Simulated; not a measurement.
# ScC2: one candidate structure, part 3 of 3

Where does ScC2 go from the start given, cubic Laves (C15) type (Fd-3m, No. 227)?

DFT PBE, scalar-relativistic, plane waves, PAW. Earlier steps stand in the parts before.

### Step 4. Coarse relaxation

Contents of input.yaml:

```yaml
crystal:
  lattice:
    - [0.0, 3.0600030828, 3.0600030828]
    - [3.0600030828, 0.0, 3.0600030828]
    - [3.0600030828, 3.0600030828, 0.0]
  atoms:
    - { symbol: Sc, position: [0.5, 0.5, 0.5] }
    - { symbol: Sc, position: [0.75, 0.75, 0.75] }
    - { symbol: C, position: [0.125, 0.125, 0.125] }
    - { symbol: C, position: [0.625, 0.125, 0.125] }
    - { symbol: C, position: [0.125, 0.125, 0.625] }
    - { symbol: C, position: [0.125, 0.625, 0.125] }
basis:
  ecutwfc: 420
kpoints:
  mp_grid: { grid: [6, 6, 6] }
hamiltonian:
  xc: pbe
scf:
  occupations: { method: gaussian, width: 0.1 }
  lower_state_search: "off"
output:
  forces: true
  stress: true
  eigenvalues: true
relax:
  adjacent_minimum: "off"
  f_tol: 0.04
  max_steps: 70
  cell: { stress_tol: 0.4 }
```

Launch:

```
$ dft run input.yaml --threads 1 --pin off --max-ram 2560MiB --backend cpu --events-out ev --progress --plain --runs-dir out
```

Log (excerpt; [...] marks lines left out):

```text
Warning: RAYON_NUM_THREADS=1 ignored (pool sized by the plan → 1); use --threads N
[...]
Pseudopotentials: kind: paw
Pseudopotential: Sc, paw, valence charge 11, recommended cutoff 420 eV (normal), Sc.paw
Pseudopotential: C, paw, valence charge 4, recommended cutoff 420 eV (normal), C.paw
Functional definition: PBE
[...]
Crystal: 6 atoms, lattice volume = 57.305 Å³
[...]
  cell:  # Å, volume = 57.4420 Å³
    - [7.961518801399358e-36, 3.062432261119735, 3.062432261119735]
    - [3.062432261119735, -1.592303760279872e-35, 3.062432261119735]
    - [3.062432261119735, 3.062432261119735, 1.1146126321959101e-35]
  atoms:
    - { symbol: Sc, position: [0.5, 0.5, 0.5] }
    - { symbol: Sc, position: [0.75, 0.75, 0.75] }
    - { symbol: C, position: [0.125, 0.125, 0.125] }
    - { symbol: C, position: [0.625, 0.125, 0.125] }
    - { symbol: C, position: [0.125, 0.125, 0.625] }
    - { symbol: C, position: [0.125, 0.625, 0.125] }
```

It took 3.9 s on 1 thread of Arm Neoverse V2, shared host; peak memory 0.33 GiB.

Relaxation path:

```
step  energy from step 1 (eV/cell)  largest force component (eV/Å)  pressure (GPa)  volume (Å³)
   1                        0.0000                          0.0000            0.46        57.31
   2                        0.0000                          0.0000            0.10        57.44
   3                       -0.0004                          0.0000            0.11        57.44
```

Step 1 is the start. Step 3 repeats the geometry before it on a plane-wave basis chosen anew for that cell, so its energy need not be comparable with the rows above.

Lengths and angles in the start's conventional setting:

|  | before | after | change |
| --- | --- | --- | --- |
| a (Å) | 6.120 | 6.125 | +0.1 % |
| b (Å) | 6.120 | 6.125 | +0.1 % |
| c (Å) | 6.120 | 6.125 | +0.1 % |
| volume (Å³/atom) | 9.55 | 9.57 | +0.2 % |
| shortest distance (Å) | 2.164 | 2.165 | +0.1 % |
| space group (0.01 Å) | Fd-3m | Fd-3m | same |

The run keeps the 48 symmetry operations of the start, so it could not have lowered the symmetry.

### Step 5. Relaxing cell and atoms

Contents of input.yaml:

```yaml
crystal:
  lattice:
    - [0.0, 3.0624322611, 3.0624322611]
    - [3.0624322611, 0.0, 3.0624322611]
    - [3.0624322611, 3.0624322611, 0.0]
  atoms:
    - { symbol: Sc, position: [0.0, 0.0, 0.0] }
    - { symbol: Sc, position: [0.25, 0.25, 0.25] }
    - { symbol: C, position: [0.625, 0.625, 0.625] }
    - { symbol: C, position: [0.125, 0.625, 0.625] }
    - { symbol: C, position: [0.625, 0.625, 0.125] }
    - { symbol: C, position: [0.625, 0.125, 0.625] }
basis:
  ecutwfc: 420
kpoints:
  mp_grid: { grid: [10, 10, 10] }
hamiltonian:
  xc: pbe
scf:
  occupations: { method: gaussian, width: 0.1 }
output:
  forces: true
  stress: true
  eigenvalues: true
relax:
  adjacent_minimum: "off"
  f_tol: 0.01
  max_steps: 80
  cell: { stress_tol: 0.05 }
```

Launch:

```
$ dft run input.yaml --threads 1 --pin off --max-ram 2560MiB --backend cpu --events-out ev --progress --plain --runs-dir out
```

Log:

```text
Warning: RAYON_NUM_THREADS=1 ignored (pool sized by the plan → 1); use --threads N
Engine: dft, aarch64-unknown-linux-gnu
Pseudopotentials: kind: paw
Pseudopotential: Sc, paw, valence charge 11, recommended cutoff 420 eV (normal), Sc.paw
Pseudopotential: C, paw, valence charge 4, recommended cutoff 420 eV (normal), C.paw
Functional definition: PBE
  parameter kappa = 0.804
  parameter beta = 0.06672455060314922
  exchange = pbe_x(kappa = kappa, mu = beta*pi^2/3)
  correlation = pbe_c(beta = beta)
Crystal: 6 atoms, lattice volume = 57.442 Å³
Basis set: ecut = 420 eV, 1139 PW (Γ), exchange–correlation on 60×60×60 points (8 copies of the dense FFT grid, shifted against one another)
Bands: 25, of which v1, the nominal top of the filled ones, is band 19 counted from 1 (18 counted from 0)
Symmetry: 48 space group operations
Space group: Fd-3m (ITA 227), of the structure as read, at distance tolerance 3.9e-5 Å
k-points: 47 of 1000
Non-local potential: Sc, projectors of the file, l = 0: 3, l = 1: 2, l = 2: 3, l = 3: 1
Non-local potential: C, projectors of the file, l = 0: 2, l = 1: 2, l = 2: 1
PAW form: soft (Blöchl's): semilocal exchange-correlation on the pseudo side does not see the compensation charge
PAW one-centre angular grid: Sc, 590 points (default); XC on 64 Gauss nodes
PAW one-centre angular grid: C, 110 points (default); XC on 64 Gauss nodes
Initial density: superposition of atomic densities (neutral atoms: chi_scale 0, normalization atom), corrected by the library's trained network
Initial wavefunctions: pseudopotential atomic-orbital guess
Functional: x = pbe(κ = 0.804, μ = 0.2195149727645171), c = pbe(β = 0.06672455060314922)
SCF iter   1: F=—  HF=-5265.345577 eV  |F-HF|=—  |Δ(HF+E_count)|=         —  Δρ=8.23e-3  dr2=6.46e-2  ethr=1.77e-3  ⟨swp⟩=4.2  Hψ=4808  notcnv=0
preconditioner: auto → Kerker (q_TF=auto, 2.547 Å⁻¹)  [metal: Δε(μ)=0.064 eV  Ē_g=7.903 eV  σ=0.100 eV  W_gap=0.34  n_scr=14 (ndim 8)  ℏωp=23.0 eV  f_vac=0.000  D(μ)=3.25/eV (n_scr^D=26)]
SCF iter   2: F=—  HF=-5265.335502 eV  |F-HF|=—  |Δ(HF+E_count)|=   1.01e-2  Δρ=2.37e-3  dr2=1.73e-3  ethr=1.70e-4  ⟨swp⟩=1.6  Hψ=1597  notcnv=0  defer=20
SCF iter   3: F=—  HF=-5265.335452 eV  |F-HF|=—  |Δ(HF+E_count)|=   5.04e-5  Δρ=1.27e-3  dr2=6.10e-4  ethr=4.55e-6  ⟨swp⟩=2.8  Hψ=2011  notcnv=0  defer=20
SCF iter   4: F=—  HF=-5265.335519 eV  |F-HF|=—  |Δ(HF+E_count)|=   6.69e-5  Δρ=2.16e-4  dr2=1.51e-5  ethr=1.60e-6  ⟨swp⟩=3.0  Hψ=2086  notcnv=0  defer=20
SCF iter   5: F=—  HF=-5265.335522 eV  |F-HF|=—  |Δ(HF+E_count)|=   3.22e-6  Δρ=6.41e-5  dr2=4.04e-6  ethr=3.97e-8  ⟨swp⟩=2.8  Hψ=2039  notcnv=0  defer=20
SCF iter   6: F=-5265.335522 eV  HF=-5265.335522 eV  |F-HF|=1.56e-8  |Δ(HF+E_count)|=   3.68e-7  Δρ=8.10e-6  dr2=3.34e-8  ethr=2.63e-10  ⟨swp⟩=6.0  Hψ=4745  notcnv=0
SCF 1 converged in 6 iterations: F = -5265.335522 eV  dr2 = 3.34e-8
relax step   1: F+E_penalty+E_count = -5265.33552183 eV  Δ(F+E_penalty+E_count) = +0.000e0 eV  max|allowed force component| = 1.311e-17 eV/Å  Δτ_max = 0.0000 Å  P = +0.786 GPa  Ω = 57.442 Å³  (6 SCF iters, dr2 threshold 1.00e-7 eV, accepted)
Crystal: 6 atoms, lattice volume = 57.677 Å³
Initial density: handed on by an earlier stage of this run
Initial wavefunctions: those handed on with the density
iter 1 solved again at ethr=4.51e-7 eV; its pass at ethr=3.10e-3 eV (dr2=1.71e-4 eV) is discarded
SCF iter   1: F=—  HF=-5265.335769 eV  |F-HF|=—  |Δ(HF+E_count)|=         —  Δρ=3.64e-4  dr2=1.74e-4  ethr=4.51e-7  ⟨swp⟩=2.0  Hψ=6092  notcnv=0
preconditioner: auto → Kerker (q_TF=auto, 2.545 Å⁻¹)  [metal: Δε(μ)=0.053 eV  Ē_g=7.836 eV  σ=0.100 eV  W_gap=0.29  n_scr=14 (ndim 8)  ℏωp=22.9 eV  f_vac=0.000  D(μ)=3.49/eV (n_scr^D=26)]
SCF iter   2: F=—  HF=-5265.335743 eV  |F-HF|=—  |Δ(HF+E_count)|=   2.61e-5  Δρ=1.71e-4  dr2=1.31e-5  ethr=4.51e-7  ⟨swp⟩=2.0  Hψ=1382  notcnv=0
SCF iter   3: F=—  HF=-5265.335740 eV  |F-HF|=—  |Δ(HF+E_count)|=   2.57e-6  Δρ=9.00e-5  dr2=5.23e-6  ethr=3.44e-8  ⟨swp⟩=1.0  Hψ=1175  notcnv=0
SCF iter   4: F=-5265.335739 eV  HF=-5265.335739 eV  |F-HF|=2.09e-8  |Δ(HF+E_count)|=   1.67e-6  Δρ=1.11e-5  dr2=2.96e-8  ethr=1.58e-9  ⟨swp⟩=2.9  Hψ=4061  notcnv=0
SCF 2 converged in 4 iterations: F = -5265.335739 eV  dr2 = 2.96e-8
relax step   2: F+E_penalty+E_count = -5265.33573861 eV  Δ(F+E_penalty+E_count) = -2.168e-4 eV  max|allowed force component| = 5.089e-17 eV/Å  Δτ_max = 0.0000 Å  P = +0.181 GPa  Ω = 57.677 Å³  energy of the carried Pulay correction = -4.898e-4 eV  (4 SCF iters, dr2 threshold 6.00e-7 eV, accepted)
Crystal: 6 atoms, lattice volume = 57.747 Å³
iter 1 solved again at ethr=4.12e-8 eV; its pass at ethr=3.10e-3 eV (dr2=1.57e-5 eV) is discarded
SCF iter   1: F=—  HF=-5265.335636 eV  |F-HF|=—  |Δ(HF+E_count)|=         —  Δρ=1.09e-4  dr2=1.60e-5  ethr=4.12e-8  ⟨swp⟩=2.0  Hψ=6141  notcnv=0
preconditioner: auto → Kerker (q_TF=auto, 2.544 Å⁻¹)  [metal: Δε(μ)=0.053 eV  Ē_g=7.827 eV  σ=0.100 eV  W_gap=0.29  n_scr=14 (ndim 8)  ℏωp=22.9 eV  f_vac=0.000  D(μ)=3.49/eV (n_scr^D=26)]
SCF iter   2: F=—  HF=-5265.335632 eV  |F-HF|=—  |Δ(HF+E_count)|=   4.09e-6  Δρ=5.19e-5  dr2=1.29e-6  ethr=4.12e-8  ⟨swp⟩=2.0  Hψ=1391  notcnv=0
SCF iter   3: F=—  HF=-5265.335632 eV  |F-HF|=—  |Δ(HF+E_count)|=   2.62e-7  Δρ=2.79e-5  dr2=5.22e-7  ethr=3.40e-9  ⟨swp⟩=1.0  Hψ=1175  notcnv=0
SCF iter   4: F=-5265.335632 eV  HF=-5265.335631 eV  |F-HF|=1.80e-9  |Δ(HF+E_count)|=   1.59e-7  Δρ=3.36e-6  dr2=2.51e-9  ethr=2.16e-10  ⟨swp⟩=2.6  Hψ=3935  notcnv=0
SCF 3 converged in 4 iterations: F = -5265.335632 eV  dr2 = 2.51e-9
relax step   3: F+E_penalty+E_count = -5265.33563150 eV  Δ(F+E_penalty+E_count) = +1.071e-4 eV  max|allowed force component| = 5.551e-17 eV/Å  Δτ_max = 0.0000 Å  P = +0.001 GPa  Ω = 57.747 Å³  energy of the carried Pulay correction = -6.370e-4 eV  (4 SCF iters, dr2 threshold 8.22e-8 eV, accepted)
Initial wavefunctions: pseudopotential atomic-orbital guess (no wavefunctions were taken with the density)
iter 1 solved again at ethr=8.76e-9 eV; its pass at ethr=3.10e-3 eV (dr2=3.33e-6 eV) is discarded
SCF iter   1: F=—  HF=-5265.336258 eV  |F-HF|=—  |Δ(HF+E_count)|=         —  Δρ=2.41e-5  dr2=6.60e-8  ethr=8.76e-9  ⟨swp⟩=3.3  Hψ=7750  notcnv=0
preconditioner: auto → Kerker (q_TF=auto, 2.544 Å⁻¹)  [metal: Δε(μ)=0.053 eV  Ē_g=7.826 eV  σ=0.100 eV  W_gap=0.29  n_scr=14 (ndim 8)  ℏωp=22.9 eV  f_vac=0.000  D(μ)=3.50/eV (n_scr^D=26)]
SCF iter   2: F=—  HF=-5265.336257 eV  |F-HF|=—  |Δ(HF+E_count)|=   1.70e-6  Δρ=1.28e-5  dr2=1.70e-8  ethr=1.74e-10  ⟨swp⟩=2.6  Hψ=1658  notcnv=0
SCF iter   3: F=—  HF=-5265.336257 eV  |F-HF|=—  |Δ(HF+E_count)|=   3.14e-8  Δρ=5.07e-6  dr2=2.19e-9  ethr=4.46e-11  ⟨swp⟩=2.7  Hψ=1660  notcnv=0
SCF iter   4: F=-5265.336257 eV  HF=-5265.336257 eV  |F-HF|=1.27e-11  |Δ(HF+E_count)|=   5.29e-9  Δρ=3.00e-7  dr2=4.89e-11  ethr=1.00e-12  ⟨swp⟩=3.3  Hψ=4683  notcnv=0
SCF 4 converged in 4 iterations: F = -5265.336257 eV  dr2 = 4.89e-11
relax step   4: F+E_penalty+E_count = -5265.33625669 eV  Δ(F+E_penalty+E_count) = -6.252e-4 eV  max|allowed force component| = 5.397e-17 eV/Å  Δτ_max = 0.0000 Å  P = +0.018 GPa  Ω = 57.747 Å³  stress off target by 1.84e-2 GPa  SCF on the basis re-selected at this cell (its energy is not comparable with the rows above)  (4 SCF iters)
basis re-selected at this cell: Δ(F+E_penalty+E_count) = -6.252e-4 eV, ΔP = +0.017 GPa vs the last step (what re-selecting the basis moved, of the pressure what is left beyond the Pulay correction that the steps carried, after the strain that the cell walked since its last selection, with what the two solves' SCF thresholds leave and, on support functions, any second-order correction that the steps lacked; it is no measure of the basis error at this ecutwfc). This SCF's stress stands 1.84e-2 GPa from its target on what of the cell is left free (relax.cell.stress_tol is 5.00e-2 GPa) and its largest allowed force component is 5.40e-17 eV/Å (relax.f_tol is 1.00e-2 eV/Å): within both
SCF converged after 4 iterations
Free energy (F): -5265.336257 eV
Harris-Foulkes:  -5265.336257 eV  (|F-HF|=1.27e-11)
Internal energy: -5265.318780 eV  (E = F + TS)
E sigma→0 (E₀):  -5265.327518 eV
Entropy (-TS):   -0.017477 eV (-2.913 meV/atom)
Fermi energy:    14.110733 eV
--- Per-component energies (eV) ---
  E_band       = -137.430646
  E_kinetic    = 857.636285
  E_local      = -1481.930104  (includes V_loc(G=0)·N_el)
  E_nonlocal   = 277.275991
  E_hartree    = 479.557661
  E_xc         = -400.787333
  E_vxc        = -496.694383  (∫ρ·V_xc dr)
  E_paw        = -2302.955880  (= ΣΔE_a)
  E_vpaw       = -252.833973  (= ΣTr[D̂ρ^β])
  E_aug_tail   = 0.000036  (compensation charges beyond the density's cutoff)
  E_ewald      = -2694.115436
  E_smearing   = -0.017477  (= −TS)
  E_closure    = 0.000000  (closes the sum)
  Σ components = -5265.336257   (vs F -5265.336257, Δ=0.00e0)
--- Forces (eV/Å), atoms counted from 1 ---
  atom   1  Sc     0.00000000     0.00000000     0.00000000
  atom   2  Sc    -0.00000000    -0.00000000    -0.00000000
  atom   3  C      0.00000000    -0.00000000     0.00000000
  atom   4  C      0.00000000     0.00000000    -0.00000000
  atom   5  C      0.00000000    -0.00000000     0.00000000
  atom   6  C      0.00000000    -0.00000000    -0.00000000
  max |Σ_I F_I| component: 9.25e-18 eV/Å
--- Stress (GPa, compression-positive) ---
        0.018410       0.000000       0.000000
        0.000000       0.018410      -0.000000
        0.000000      -0.000000       0.018410
  P = ⅓ Tr σ = 0.0184 GPa (0.184 kbar)
--- Band table (eV; the first three rows and the last of 47) ---
  k-point 0: bands = ["-35.6991", "-35.2937", "-14.5357", "-14.5357", "-14.5357", "-13.9382", "-13.9382", "-13.9382", "-1.7466", "6.2725", "6.2725", "6.2725", "6.2978", "8.4185", "8.4185", "8.4185", "8.9319", "8.9319", "15.7062", "15.7062", "15.7062", "17.7361", "17.9544", "17.9544", "18.3441"]
  k-point 1: bands = ["-35.6917", "-35.3012", "-14.5463", "-14.5463", "-14.5424", "-13.9381", "-13.9278", "-13.9278", "-1.6467", "5.1198", "6.1155", "6.1155", "7.2088", "8.5346", "8.5346", "8.6945", "9.1703", "9.1703", "15.5871", "15.5871", "15.7171", "17.6278", "17.6278", "18.0324", "18.3580"]
  k-point 2: bands = ["-35.6710", "-35.3222", "-14.5724", "-14.5724", "-14.5616", "-13.9357", "-13.9021", "-13.9021", "-1.3605", "3.9861", "5.8007", "5.8007", "7.4361", "8.7567", "8.7567", "9.7785", "9.8265", "9.8265", "15.2148", "15.2148", "15.5681", "17.1847", "17.1847", "17.8073", "18.1937"]
  k-point 46: bands = ["-35.4972", "-35.4972", "-14.7454", "-14.7454", "-14.2543", "-14.2543", "-13.7546", "-13.7546", "0.7839", "0.7839", "4.7555", "4.7555", "9.3821", "9.3821", "10.4618", "10.4618", "12.8690", "12.8690", "13.8314", "13.8314", "14.6145", "14.6145", "16.1903", "16.1903", "16.5362"]
--- Relaxed structure (3 steps of the walk, 3 accepted, 1 SCFs on fresh bases) ---
  F+E_penalty+E_count = -5265.33625669 eV   max|allowed force component| = 5.397e-17 eV/Å   (the final SCF, on the basis selected at the relaxed cell)
  cell:  # Å, volume = 57.7472 Å³
    - [-2.2929174148030154e-34, 3.067847265143136, 3.067847265143136]
    - [3.067847265143136, 3.1846075205597433e-35, 3.067847265143136]
    - [3.067847265143136, 3.067847265143136, 3.1846075205597433e-35]
  atoms:
    - { symbol: Sc, position: [-4.3277061642860753e-35, 2.5262012330790055e-35, 7.278352877369171e-35] }
    - { symbol: Sc, position: [0.25, 0.25, 0.25] }
    - { symbol: C, position: [0.625, 0.625, 0.625] }
    - { symbol: C, position: [0.125, 0.625, 0.625] }
    - { symbol: C, position: [0.625, 0.625, 0.125] }
    - { symbol: C, position: [0.625, 0.125, 0.625] }
```

Run time: 12 s. Hardware: 1 thread of Arm Neoverse V2, shared host; peak memory 0.36 GiB.

Relaxation path:

| step | E - E(step 1) (eV/cell) | largest force component (eV/Å) | pressure (GPa) | volume (Å³) |
| --- | --- | --- | --- | --- |
| 1 | 0.0000 | 0.0000 | 0.79 | 57.44 |
| 2 | -0.0002 | 0.0000 | 0.18 | 57.68 |
| 3 | -0.0001 | 0.0000 | 0.00 | 57.75 |
| 4 | -0.0007 | 0.0000 | 0.02 | 57.75 |

Step 1 is the start. Step 4 repeats the geometry before it on a plane-wave basis chosen anew for that cell, so its energy need not be comparable with the rows above.

Lengths and angles in the start's conventional setting:

|  | before | after | change |
| --- | --- | --- | --- |
| a (Å) | 6.125 | 6.136 | +0.2 % |
| b (Å) | 6.125 | 6.136 | +0.2 % |
| c (Å) | 6.125 | 6.136 | +0.2 % |
| volume (Å³/atom) | 9.57 | 9.62 | +0.5 % |
| shortest distance (Å) | 2.165 | 2.169 | +0.2 % |
| space group (0.01 Å) | Fd-3m | Fd-3m | same |

Forces and stress were held to the start's 48 operations: a distortion of lower symmetry was not tested.

### Step 6. A run with other settings

Changes to input.yaml since step 5:

```diff
@@ -20,6 +20,7 @@
   occupations: { method: gaussian, width: 0.1 }
+  convergence: { dr2_threshold: 0.0001 }
 output:
   forces: true
+  eigenvalues: true
   stress: true
-  eigenvalues: true
 relax:
```

Launch:

```
$ dft run input.yaml --threads 1 --pin off --max-ram 2560MiB --backend cpu --events-out ev --progress --plain --runs-dir out
```

Log (excerpt; [...] marks lines left out):

```text
Warning: scf.convergence.dr2_threshold = 1e-4 eV is looser than this run's default, which is 1e-7 eV or tighter. The error in the forces grows as the threshold's square root, so leave the key out unless less accurate forces are enough
Warning: relax.cell: scf.convergence.dr2_threshold = 1e-4 eV is looser than the 6e-10 eV advised for a relaxation that steers and ends on the stress (1e-10 eV for each atom of the cell: 6). What an SCF threshold leaves in a stress goes as its square root, and in the free energy as the [...]
Warning: RAYON_NUM_THREADS=1 ignored (pool sized by the plan → 1); use --threads N
[...]
Pseudopotentials: kind: paw
[...]
--- Relaxed structure (3 steps of the walk, 3 accepted, 1 SCFs on fresh bases) ---
  F+E_penalty+E_count = -5265.33625314 eV   max|allowed force component| = 6.168e-17 eV/Å   (the final SCF, on the basis selected at the relaxed cell)
  cell:  # Å, volume = 57.7486 Å³
    - [-9.44236129845964e-34, 3.0678706898824895, 3.0678706898824895]
    - [3.0678706898824895, -4.506219641592039e-34, 3.0678706898824895]
    - [3.0678706898824895, 3.0678706898824895, -1.49676553466308e-34]
  atoms:
    - { symbol: Sc, position: [-2.4589006937455605e-35, 1.1186902070445425e-35, 6.751378565579529e-36] }
    - { symbol: Sc, position: [0.25, 0.25, 0.25] }
    - { symbol: C, position: [0.625, 0.625, 0.625] }
    - { symbol: C, position: [0.125, 0.625, 0.625] }
    - { symbol: C, position: [0.625, 0.625, 0.125] }
    - { symbol: C, position: [0.625, 0.125, 0.625] }
```

It took 11 s on 1 thread of Arm Neoverse V2, shared host; peak memory 0.35 GiB.

### Step 7. Can this result be trusted?

The program finished normally, with warnings (force scf threshold loose, stress scf threshold loose). Its log warns: «scf.convergence.dr2_threshold = 1e-4 eV is looser than this run's default, which is 1e-7 eV or tighter. The error in the forces grows as the threshold's square root ...»

In the input, scf.convergence.dr2_threshold is 0.0001. The threshold is looser than the default, so the loop may stop short of self-consistency.

To undo it: delete scf.convergence.dr2_threshold (the default then holds).

| run | ending | energy change | pressure (GPa) | gap (eV) | force (eV/Å) | cycles | time |
| --- | --- | --- | --- | --- | --- | --- | --- |
| step 5 | converged | 0 | 0.0 | 0.00 | 0.00 | - | 12 s |
| altered | converged | 0.0 meV/atom | 0.0 | 0.00 | 0.00 | - | 11 s |

With the changed convergence setting the energy agrees within 0.5 meV/atom.

### Step 8. Results

The summary covers parts 1 to 3. Changes of volume or cell count from the first structure of part 1.

Formation energies count from the elements, computed with the same settings in runs not shown here.

```
                          quantity                                                                      value
               cell (conventional)  a = 6.136 Å, b = 6.136 Å, c = 6.136 Å, α = 90.00°, β = 90.00°, γ = 90.00°
                       space group                                                            Fd-3m (No. 227)
                            volume                                                               9.62 Å³/atom
                   gap on the mesh                                                               none (metal)
formation energy from the elements                                                             +1.678 eV/atom
```

**Reading.** The space group stayed Fd-3m, and from the first guess the volume went from 11.58 to 9.62 Å³/atom. The formation energy of +1.68 eV/atom is positive, so the elements lie lower than this structure; another structure of the compound can lie lower.
